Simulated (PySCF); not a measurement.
# wB97M-V/def2-TZVP (core potential) run of IBr (SMILES BrI)

What is the vertical singlet–triplet gap of IBr at wB97M-V/def2-TZVP (core potential)? 

Program for the calculation: PySCF 2.14.0.

3 further runs of the same task are left out: 3 set aside as unsound or not needed. Runs told in other sessions of the task aren't counted.

### 1 The system as given

The species is IBr (2 atoms), meant as a singlet with charge 0. SMILES: `BrI`. Geometry: relaxed at GFN2-xTB.

Bond lengths: Br1–I2 2.458 Å.

### 2 The energy at wB97M-V/def2-TZVP (core potential)

Input file run.py:

```python
from pyscf import gto, dft

mol = gto.Mole()
mol.atom = [
    ('Br', (0.000000, 0.000000, 0.000000)),
    ('I', (0.000000, 0.000000, 2.457970)),
]
mol.spin = 0
mol.max_memory = 1860
mol.ecp = {'I': 'def2-svp'}
mol.basis = 'def2-tzvp'
mol.charge = 0
mol.verbose = 3
mol.build()

mf = dft.RKS(mol, xc='wb97m-v')
mf.nlcgrids.level = 1
mf.conv_tol = 1e-10
mf.grids.level = 5
mf.kernel()
if not mf.converged:
    mf = mf.newton().run(mf.mo_coeff, mf.mo_occ)

e_final = mf.e_tot
print(f'total energy: {e_final:.8f} hartree')
```

Started as:

```sh
$ OMP_NUM_THREADS=1 python run.py
```

What it wrote:

```text
converged SCF energy = -2871.70772184202
total energy: -2871.70772184 hartree
```

It took 47 s on 1 thread of Arm Neoverse V1, shared host; peak memory 0.51 GiB.

### 3 The triplet

Input file run.py:

```python
from pyscf import gto, dft

system = gto.M(
    atom=[
    ('Br', (0.000000, 0.000000, 0.000000)),
    ('I', (0.000000, 0.000000, 2.457970)),
],
    ecp={'I': 'def2-svp'},
    max_memory=1860,
    basis='def2-tzvp',
    spin=2,
    verbose=3,
)

ks = dft.UKS(system, xc='wb97m-v')
ks.conv_tol = 1e-10
ks.nlcgrids.level = 1
ks.grids.level = 5
ks.kernel()
if not ks.converged:
    ks = ks.newton().run(ks.mo_coeff, ks.mo_occ)

energy = ks.e_tot
print('Final energy', energy)
```

Started as:

```sh
$ OMP_NUM_THREADS=1 python run.py
```

What it wrote:

```text
WARN: HOMO -0.645280291144398 >= LUMO -0.691729741669791

WARN: HOMO 0.0272267833530878 >= LUMO 0.0206107961235794

converged SCF energy = -2871.62737683159  <S^2> = 2.0073215  2S+1 = 3.004877
Final energy -2871.62737683159
```

Run time: 84 s. Hardware: 1 thread of Arm Neoverse V1, shared host; peak memory 0.52 GiB.

### 4 Summary of results

Level: wB97M-V/def2-TZVP (core potential).

```
                                        quantity           value
                           singlet: total energy  -2871.70772 Eh
                          singlet: dipole moment          0.77 D
                            singlet: HOMO energy        -9.77 eV
                            singlet: LUMO energy        -1.49 eV
                          singlet: HOMO–LUMO gap         8.28 eV
                           triplet: total energy  -2871.62738 Eh
                          triplet: dipole moment          1.23 D
     triplet: HOMO energy (highest over α and β)        -7.58 eV
      triplet: LUMO energy (lowest over α and β)        -3.62 eV
                                   triplet: ⟨S²⟩           2.007
vertical energy of the triplet above the singlet        2.186 eV
```

At this shape the triplet lies 2.19 eV (50 kcal/mol) above the singlet.
